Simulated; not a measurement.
# Ba2ZnSb2: a Sb atom hops into a vacancy

Aim: the barrier for Sb7 to jump 4.40 Å into the empty Sb site beside it, in a 2×1×1 supercell of Ba2ZnSb2 with one Sb atom removed. The band relaxes its own ends first.

Program: an electronic-structure code. Level of theory: DFT PBE, plane waves, PAW, scalar-relativistic, no spin polarisation. These are calculated values, not measurements.

**1. The structure to begin with**

The cell holds 19 atoms (Ba8Sb7Zn4): a = 14.142 Å, b = 8.797 Å, c = 8.797 Å, α = 70.61°, β = 113.70°, γ = 66.30°.

The empty site lies at (5.59, -1.53, 0.04) Å, and Sb7 starts at (8.76, 1.52, -0.02) Å. All atoms were shaken by about 0.02 Å to break the symmetry.

As a file:

```xyz
19
Lattice="0.0000 0.0000 14.1416 7.1793 -3.6534 3.5354 7.1793 3.6534 -3.5354" Properties=species:S:1:pos:R:3 pbc="T T T"
Ba    5.2057    2.1559   -0.0437
Ba    9.1552   -2.1961    7.0637
Ba    5.1968   -2.1397    3.5267
Ba    9.1300    2.2079    3.5448
Sb    8.7539   -1.5056    3.5249
Sb    5.6255    1.5185    3.5412
Sb    8.7638    1.5183   -0.0199
Sb    5.5744   -1.5101    7.0805
Zn    7.2073   -0.0256    1.7725
Zn    7.1719    0.0144    5.3192
Ba    5.2175    2.1847    7.1005
Ba    9.1458   -2.1606   14.1242
Ba    5.1974   -2.1600   10.5889
Ba    9.1777    2.1964   10.6001
Sb    8.7884   -1.4988   10.6388
Sb    5.5933    1.5187   10.6227
Sb    8.8012    1.4944    7.0820
Zn    7.2178    0.0215    8.8233
Zn    7.1831    0.0325   12.3698
```

**2. Nudged elastic band**

crystal.atoms is the first end and neb.final_atoms the second, which differs in Sb7 alone.

File input.yaml:

```yaml
crystal:
  lattice:
    - [0.0, 0.0, 14.141588]
    - [7.179298, -3.65335, 3.535397]
    - [7.179298, 3.65335, -3.535397]
  atoms:
    - { symbol: Ba, position: [0.14444328, 0.06749025, 0.65761121] }
    - { symbol: Ba, position: [0.34922275, 0.93816823, 0.33705884] }
    - { symbol: Ba, position: [0.10296262, 0.65477817, 0.06908287] }
    - { symbol: Ba, position: [0.40175481, 0.33368108, 0.93802691] }
    - { symbol: Sb, position: [0.14622916, 0.81571508, 0.40360644] }
    - { symbol: Sb, position: [0.35432357, 0.18396355, 0.59961524] }
    - { symbol: Sb, position: [0.10249033, 0.40255667, 0.8181466] }
    - { symbol: Sb, position: [0.39734711, 0.59489922, 0.18155117] }
    - { symbol: Zn, position: [0.12359073, 0.50544511, 0.49844974] }
    - { symbol: Zn, position: [0.37712594, 0.49751331, 0.50145993] }
    - { symbol: Ba, position: [0.65160033, 0.06436817, 0.66236729] }
    - { symbol: Ba, position: [0.85091975, 0.93265352, 0.3412537] }
    - { symbol: Ba, position: [0.60096541, 0.65758941, 0.06634935] }
    - { symbol: Ba, position: [0.89986525, 0.33857814, 0.93977534] }
    - { symbol: Sb, position: [0.64973961, 0.81719964, 0.40693599] }
    - { symbol: Sb, position: [0.85508581, 0.18169963, 0.597387] }
    - { symbol: Sb, position: [0.60305441, 0.40842778, 0.81748728] }
    - { symbol: Zn, position: [0.62539746, 0.49973227, 0.50562917] }
    - { symbol: Zn, position: [0.87693885, 0.49581367, 0.50471583] }
kpoints:
  mp_grid: { grid: [2, 2, 2] }
magnetization:
  spin_polarized: false
scf:
  occupations: { method: fermi_dirac, width: 0.05 }
hamiltonian:
  pseudopotentials: { kind: paw }
  xc: pbe
basis:
  ecutwfc: 420
neb:
  images: 5
  relax_end_points: true
  climbing: true
  f_tol: 0.05
  max_iterations: 40
  order_check: false
  final_atoms:
    - { symbol: Ba, position: [0.14444328, 0.06749025, 0.65761121] }
    - { symbol: Ba, position: [0.34922275, 0.93816823, 0.33705884] }
    - { symbol: Ba, position: [0.10296262, 0.65477817, 0.06908287] }
    - { symbol: Ba, position: [0.40175481, 0.33368108, 0.93802691] }
    - { symbol: Sb, position: [0.14622916, 0.81571508, 0.40360644] }
    - { symbol: Sb, position: [0.35432357, 0.18396355, 0.59961524] }
    - { symbol: Sb, position: [-0.10240797, 0.59924996, 0.17938904] }
    - { symbol: Sb, position: [0.39734711, 0.59489922, 0.18155117] }
    - { symbol: Zn, position: [0.12359073, 0.50544511, 0.49844974] }
    - { symbol: Zn, position: [0.37712594, 0.49751331, 0.50145993] }
    - { symbol: Ba, position: [0.65160033, 0.06436817, 0.66236729] }
    - { symbol: Ba, position: [0.85091975, 0.93265352, 0.3412537] }
    - { symbol: Ba, position: [0.60096541, 0.65758941, 0.06634935] }
    - { symbol: Ba, position: [0.89986525, 0.33857814, 0.93977534] }
    - { symbol: Sb, position: [0.64973961, 0.81719964, 0.40693599] }
    - { symbol: Sb, position: [0.85508581, 0.18169963, 0.597387] }
    - { symbol: Sb, position: [0.60305441, 0.40842778, 0.81748728] }
    - { symbol: Zn, position: [0.62539746, 0.49973227, 0.50562917] }
    - { symbol: Zn, position: [0.87693885, 0.49581367, 0.50471583] }
```

The run is started by

```console
$ dft run input.yaml --threads 4 --pin off --max-ram 8192MiB --backend cpu --events-out ev --progress --plain --runs-dir out
```

What it wrote, shortened:

```text
Warning: neb: disabling space-group detection — the band's intermediate images generally break the endpoint symmetry, so no spatial operation reduces the k-mesh or symmetrises the density, except that a semilocal band can use its path's symmetry ahead of convergence; time reversal is [...]
Warning: RAYON_NUM_THREADS=4 ignored (pool sized by the plan → 4); use --threads N
[...]
Pseudopotentials: kind: paw
Pseudopotential: Ba, paw, valence charge 10, recommended cutoff 420 eV (normal), Ba.paw
Pseudopotential: Sb, paw, valence charge 15, recommended cutoff 420 eV (normal), Sb.paw
Pseudopotential: Zn, paw, valence charge 12, recommended cutoff 420 eV (normal), Zn.paw
Functional definition: PBE
[...]
parallel-image band execution: 4 concurrent image workers
NEB image 0
Crystal: 19 atoms, lattice volume = 741.825 Å³
Basis set: ecut = 420 eV, 14535 PW (Γ), exchange–correlation on 192×120×120 points (8 copies of the dense FFT grid, shifted against one another)
Bands: 140, of which v1, the nominal top of the filled ones, is band 117 counted from 1 (116 counted from 0)
Symmetry: 1 space group operations
k-points: 8
[...]
SCF iter   1: F=—  HF=-106279.089451 eV  |F-HF|=—  |Δ(HF+E_count)|=         —  Δρ=1.67e-3  dr2=8.33e-2  ethr=1.77e-3  ⟨swp⟩=10.5  Hψ=5711  notcnv=0  defer=20
[...]
NSCF: frozen V_eff on 8 k-points
NEB image 6
[...]
NSCF: frozen V_eff on 8 k-points
NEB end point (image 0): max|allowed force component| = 3.736e-1 eV/Å (the criterion of neb.relax_end_points is 1.000e-2)
NEB end point (image 6): max|allowed force component| = 4.189e-1 eV/Å (the criterion of neb.relax_end_points is 1.000e-2)
NEB image 0, for its relaxation
[...]
NEB image 0, for its relaxation
[...]
NEB image 0, for its relaxation
[...]
NEB image 0, for its relaxation
[...]
SCF iter   2: F=—  HF=-106279.378261 eV  |F-HF|=—  |Δ(HF+E_count)|=   2.94e-4  Δρ=9.60e-4  dr2=2.14e-2  ethr=1.28e-5  ⟨swp⟩=2.5  Hψ=2263  notcnv=0  defer=85
```

**3. The log goes on**

The log, continued, shortened:

```text
SCF iter   3: F=—  HF=-106279.372623 eV  |F-HF|=—  |Δ(HF+E_count)|=   5.64e-3  Δρ=3.05e-4  dr2=1.63e-3  ethr=9.20e-6  ⟨swp⟩=2.0  Hψ=1919  notcnv=0  defer=85
[...]
NEB image 0, for its relaxation
[...]
NEB image 0, for its relaxation
[...]
NEB image 0
[...]
NSCF: frozen V_eff on 8 k-points
NEB end point (image 0): relaxed in 45 SCF iterations, 0.307168 eV lower, largest move of an atom 0.343 Å; not tested for a saddle point
NEB image 6, for its relaxation
[...]
NEB image 6, for its relaxation
[...]
NEB image 6, for its relaxation
[...]
NEB image 6, for its relaxation
[...]
NEB image 6, for its relaxation
[...]
NEB image 6, for its relaxation
[...]
NEB image 6
[...]
NSCF: frozen V_eff on 8 k-points
NEB end point (image 6): relaxed in 44 SCF iterations, 0.292671 eV lower, largest move of an atom 0.338 Å; not tested for a saddle point
NEB image 1
[...]
SCF iter   7: F=—  HF=-106277.082707 eV  |F-HF|=—  |Δ(HF+E_count)|=   1.19e-4  Δρ=2.55e-5  dr2=9.82e-6  ethr=2.73e-8  ⟨swp⟩=2.0  Hψ=1913  notcnv=0  defer=55
```

**4. The output, continued**

The log, continued, shortened:

```text
SCF iter   8: F=—  HF=-106277.082706 eV  |F-HF|=—  |Δ(HF+E_count)|=   4.44e-7  Δρ=1.11e-5  dr2=1.85e-6  ethr=4.21e-9  ⟨swp⟩=2.0  Hψ=1913  notcnv=0  defer=55
[...]
NEB image 2
[...]
NEB image 3
[...]
NEB image 4
[...]
NEB image 5
[...]
SCF iter  10: F=-106277.085342 eV  HF=-106277.085342 eV  |F-HF|=1.83e-8  |Δ(HF+E_count)|=   5.14e-8  Δρ=3.29e-6  dr2=9.23e-8  ethr=4.29e-11  ⟨swp⟩=3.0  Hψ=4486  notcnv=0
[...]
NEB iter   1: max|band force component| = 6.929e1 eV/Å  barrier→ = 38.8356 eV  barrier← = 38.8356 eV  Δτ_max = 0.2000 Å  (79 SCF iters)
[...]
NEB iter   3: max|band force component| = 1.588e1 eV/Å  barrier→ = 9.2349 eV  barrier← = 9.2349 eV  Δτ_max = 0.1867 Å  (50 SCF iters)
[...]
NEB iter   5: max|band force component| = 3.083e0 eV/Å  barrier→ = 3.7882 eV  barrier← = 3.7882 eV  Δτ_max = 0.1201 Å  (49 SCF iters)
[...]
    - { symbol: Zn, position: [0.1775890939285898, 0.4987817885122759, 0.5089066533453506] }
    - { symbol: Zn, position: [0.37722762417965244, 0.49894134538824125, 0.5018493376043462] }
    - { symbol: Ba, position: [0.6405680701825301, 0.08418383258555501, 0.6488759692561259] }
    - { symbol: Ba, position: [0.8386298475819883, 0.9711104707545288, 0.33111174302261853] }
    - { symbol: Ba, position: [0.5829675841562451, 0.6703167701384662, 0.058071473392546646] }
    - { symbol: Ba, position: [0.8873979710489798, 0.3434135282408471, 0.9348413246369489] }
    - { symbol: Sb, position: [0.6329402239383111, 0.8424178137423649, 0.4028298227059771] }
    - { symbol: Sb, position: [0.8618978765963187, 0.15270508950598433, 0.6271109024484722] }
    - { symbol: Sb, position: [0.6043311718734755, 0.4135317905085214, 0.824512992702972] }
    - { symbol: Zn, position: [0.623813622304843, 0.5001922423024127, 0.5012812983302876] }
    - { symbol: Zn, position: [0.8215221670507072, 0.5064321533363847, 0.49146643022917613] }
```

It took 17 min on 4 threads of AMD EPYC 7R13 (Zen 3), shared host; peak memory 5.4 GiB.

**5. The band, image by image**

Images 0 and 6 are the ends. Energies count from image 0; the path length is the program's own measure over all atoms.

| image | path (Å) | energy (eV) | Sb7 x y z (Å) | band force (eV/Å) |
| --- | --- | --- | --- | --- |
| 0 | 0.000 | 0.0000 | 8.89 1.62 -0.03 | - |
| 1 | 0.996 | 0.5866 | 8.48 1.24 0.01 | 0.012 |
| 2 | 1.992 | 2.1211 | 7.88 0.68 0.01 | 0.018 |
| 3* | 2.989 | 3.1150 | 7.16 0.04 0.00 | 0.025 |
| 4 | 3.986 | 2.1221 | 6.45 -0.62 0.00 | 0.019 |
| 5 | 4.983 | 0.5875 | 5.87 -1.20 0.00 | 0.011 |
| 6 | 5.980 | 0.0000 | 5.48 -1.61 0.03 | - |

The star marks the climbing image.

image, energy (eV) and a bar:
```
        0      0.000 
        1      0.587 ######
        2      2.121 ####################
        3      3.115 ##############################
        4      2.122 ####################
        5      0.588 ######
        6      0.000
```

How the highest energy settled:

```csv
iteration,highest image above image 0 (eV),largest band force (eV/Å)
1,38.8356,69.285
2,18.6113,34.447
3,9.2349,15.883
4,5.3458,7.299
5,3.7882,3.083
6,3.2813,1.162
7,3.1424,0.280
8,3.1272,0.117
9,3.1172,0.062
10,3.1150,0.025
```

Positions of all images (Å):

```xyz
19
Lattice="0.000 0.000 14.142 7.179 -3.653 3.535 7.179 3.653 -3.535" Properties=species:S:1:pos:R:3 pbc="T T T" image=0 dE=0.0000
Ba    5.315    2.237    0.003
Ba    9.184   -2.106    7.074
Ba    5.278   -2.090    3.602
Ba    9.112    2.140    3.457
Sb    8.827   -1.511    3.498
Sb    5.574    1.518    3.518
Sb    8.889    1.621   -0.026
Sb    5.608   -1.491    7.065
Zn    7.117   -0.077    1.542
Zn    7.258    0.026    5.250
Ba    5.178    1.970    7.049
Ba    9.237   -2.060   14.141
Ba    5.250   -2.122   10.521
Ba    8.968    2.153   10.675
Sb    8.765   -1.490   10.642
Sb    5.552    1.506   10.625
Sb    8.735    1.566    7.105
Zn    7.212    0.002    8.874
Zn    7.049   -0.125   12.643
19
Lattice="0.000 0.000 14.142 7.179 -3.653 3.535 7.179 3.653 -3.535" Properties=species:S:1:pos:R:3 pbc="T T T" image=1 dE=0.5866
Ba    5.190    2.201   -0.003
Ba    9.098   -2.133    7.080
Ba    5.131   -2.146    3.695
Ba    9.138    2.216    3.571
Sb    8.767   -1.628    3.567
Sb    5.488    1.530    3.563
Sb    8.484    1.235    0.006
Sb    5.529   -1.487    7.053
Zn    7.166   -0.023    2.045
Zn    7.213    0.012    5.282
Ba    5.265    2.068    7.057
Ba    9.207   -2.156   14.123
Ba    5.249   -2.187   10.419
Ba    9.117    2.138   10.597
Sb    8.862   -1.524   10.556
Sb    5.587    1.626   10.549
Sb    8.822    1.517    7.075
Zn    7.215    0.023    8.847
Zn    7.049   -0.123   12.188
19
Lattice="0.000 0.000 14.142 7.179 -3.653 3.535 7.179 3.653 -3.535" Properties=species:S:1:pos:R:3 pbc="T T T" image=2 dE=2.1211
Ba    5.047    2.332    0.016
Ba    9.103   -2.063    7.081
Ba    5.148   -2.160    3.713
Ba    9.145    2.240    3.670
Sb    8.756   -1.720    3.616
Sb    5.446    1.579    3.605
Sb    7.881    0.680    0.005
Sb    5.489   -1.489    7.048
Zn    7.176   -0.010    2.345
Zn    7.199    0.017    5.308
Ba    5.278    2.059    7.057
Ba    9.307   -2.288   14.124
Ba    5.233   -2.235   10.380
Ba    9.157    2.153   10.507
Sb    8.911   -1.578   10.529
Sb    5.593    1.690   10.531
Sb    8.870    1.517    7.084
Zn    7.204    0.016    8.827
Zn    7.107   -0.090   11.833
19
Lattice="0.000 0.000 14.142 7.179 -3.653 3.535 7.179 3.653 -3.535" Properties=species:S:1:pos:R:3 pbc="T T T" image=3 dE=3.1150
Ba    4.984    2.395    0.019
Ba    9.118   -2.047    7.084
Ba    5.195   -2.160    3.682
Ba    9.141    2.257    3.730
Sb    8.765   -1.750    3.647
Sb    5.451    1.611    3.629
Sb    7.161    0.035    0.002
Sb    5.486   -1.475    7.046
Zn    7.234    0.037    2.476
Zn    7.185    0.011    5.324
Ba    5.263    2.063    7.062
Ba    9.349   -2.338   14.122
Ba    5.229   -2.237   10.409
Ba    9.177    2.161   10.458
Sb    8.940   -1.606   10.505
Sb    5.599    1.733   10.511
Sb    8.888    1.501    7.093
Zn    7.190    0.004    8.818
Zn    7.164   -0.055   11.671
19
Lattice="0.000 0.000 14.142 7.179 -3.653 3.535 7.179 3.653 -3.535" Properties=species:S:1:pos:R:3 pbc="T T T" image=4 dE=2.1221
Ba    5.036    2.334    0.017
Ba    9.102   -2.042    7.089
Ba    5.215   -2.150    3.634
Ba    9.138    2.254    3.760
Sb    8.770   -1.702    3.625
Sb    5.477    1.588    3.607
Sb    6.454   -0.625   -0.001
Sb    5.504   -1.493    7.056
Zn    7.284    0.082    2.313
Zn    7.171   -0.002    5.314
Ba    5.275    2.078    7.065
Ba    9.296   -2.288   14.128
Ba    5.225   -2.220   10.469
Ba    9.226    2.163   10.428
Sb    8.938   -1.571   10.532
Sb    5.608    1.711   10.536
Sb    8.884    1.512    7.091
Zn    7.175   -0.002    8.834
Zn    7.212    0.004   11.801
19
Lattice="0.000 0.000 14.142 7.179 -3.653 3.535 7.179 3.653 -3.535" Properties=species:S:1:pos:R:3 pbc="T T T" image=5 dE=0.5875
Ba    5.153    2.184    0.019
Ba    9.111   -2.052    7.088
Ba    5.254   -2.129    3.545
Ba    9.122    2.205    3.723
Sb    8.778   -1.625    3.600
Sb    5.517    1.539    3.584
Sb    5.872   -1.204   -0.002
Sb    5.551   -1.498    7.066
Zn    7.328    0.129    1.958
Zn    7.159   -0.009    5.295
Ba    5.276    2.148    7.064
Ba    9.168   -2.175   14.147
Ba    5.232   -2.197   10.570
Ba    9.241    2.154   10.447
Sb    8.888   -1.518   10.578
Sb    5.598    1.631   10.579
Sb    8.842    1.506    7.088
Zn    7.161    0.003    8.860
Zn    7.209    0.031   12.100
19
Lattice="0.000 0.000 14.142 7.179 -3.653 3.535 7.179 3.653 -3.535" Properties=species:S:1:pos:R:3 pbc="T T T" image=6 dE=0.0000
Ba    5.133    2.075    0.002
Ba    9.192   -1.955    7.094
Ba    5.402   -2.138    3.468
Ba    9.121    2.137    3.622
Sb    8.819   -1.491    3.518
Sb    5.606    1.506    3.501
Sb    5.481   -1.606    0.027
Sb    5.635   -1.551    7.038
Zn    7.322    0.139    1.501
Zn    7.158    0.013    5.268
Ba    5.186    2.121    7.070
Ba    9.056   -2.222   14.140
Ba    5.259   -2.125   10.686
Ba    9.093    2.104   10.541
Sb    8.797   -1.504   10.625
Sb    5.543    1.525   10.645
Sb    8.763    1.506    7.078
Zn    7.112   -0.012    8.892
Zn    7.254    0.092   12.602
```

**6. What came out**

```
                    quantity                                                                   value
      relaxation of the ends  0.307 eV lower, moves up to 0.34 Å; 0.293 eV lower, moves up to 0.34 Å
            barrier forwards                                                                 3.11 eV
           barrier backwards                                                                 3.11 eV
second end relative to first                                                                0.000 eV
               highest image                                                   3 of 0 to 6, climbing
             band iterations                                                                      10
```

**Reading.** Along this path the system climbs 3.11 eV from the first end (120 kT at 300 K), which at an assumed attempt frequency of 10^13 s⁻¹ means a rate near 10^-39 s⁻¹. The ends differ by 1 meV at most. The input switches the test of curvatures off, so the top was not shown to be a first-order saddle. In 19 atoms the vacancy feels its images, and neither cell size nor mesh was tested. The k-mesh is coarse.
